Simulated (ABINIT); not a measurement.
The system is Sc2C.

```
Sc C
1.0
     3.25931    0.00000    0.00000
    -1.62965    2.82264    0.00000
     0.00000    0.00000    7.37830
Sc C
2 1
Cartesian
  0.0000 0.0000 5.4155
  0.0000 0.0000 1.9628
  0.0000 0.0000 0.0000
```

The cell was built by a generator and needn't be a form met in nature.

- Program: ABINIT 10.8.3 (patched build)
- Task: relaxation of cell and atoms
- Functional: PBE
- Potentials or basis: JTH PAW PBE v2.0
- Cutoff: 544 eV
- k mesh: 9 × 9 × 4
- Occupations: fermi-dirac, width 0.05 eV
- Spin: no spin polarisation

At the start: pressure 5.6 GPa; volume 22.63 Å³/atom.

Problem. How do energy, volume and symmetry change on relaxing?

Solution. Over 13 steps the energy falls by 122.0 meV/atom and the volume is 21.43 Å³/atom (-5.3 %); space group P6/mmm (No. 191, to 0.05 Å).

Step by step:
```
step  energy change (eV)  largest force (eV/Å)  pressure (GPa)  volume (Å³)
   1              0.0000                2.1696            5.64        67.88
   2             -0.1386                1.4011            2.58        69.05
   3             -0.2226                0.5235           -0.89        70.40
   4             -0.2336                0.3551           -1.50        70.42
   5             -0.2583                0.0720           -2.32        69.82
   6             -0.2953                0.2115           -2.71        68.03
   7             -0.3371                0.3792           -2.00        65.02
   8             -0.3549                0.3233           -0.61        63.34
   9             -0.3633                0.0304            0.38        63.39
  10             -0.3637                0.0175            0.38        63.37
  11             -0.3651                0.0293            0.24        63.62
  12             -0.3657                0.0265            0.10        63.98
  13             -0.3660                0.0046            0.00        64.28
```

Final structure:
```
Sc C
1.0
     3.24973    0.00000    0.00000
    -1.62486    2.81434    0.00000
     0.00000    0.00000    7.02800
Sc C
2 1
Direct
  0.00000 0.00000 0.70233
  0.00000 0.00000 0.29767
  0.00000 0.00000 0.00000
```

Run time: the PBE cell relaxation behind this (3 atoms in its input) took 16 min (wall time) on one thread of Arm Neoverse V1. The command was `abinit run.abi > log 2>&1`. The host was shared with other jobs, which can slow a run.
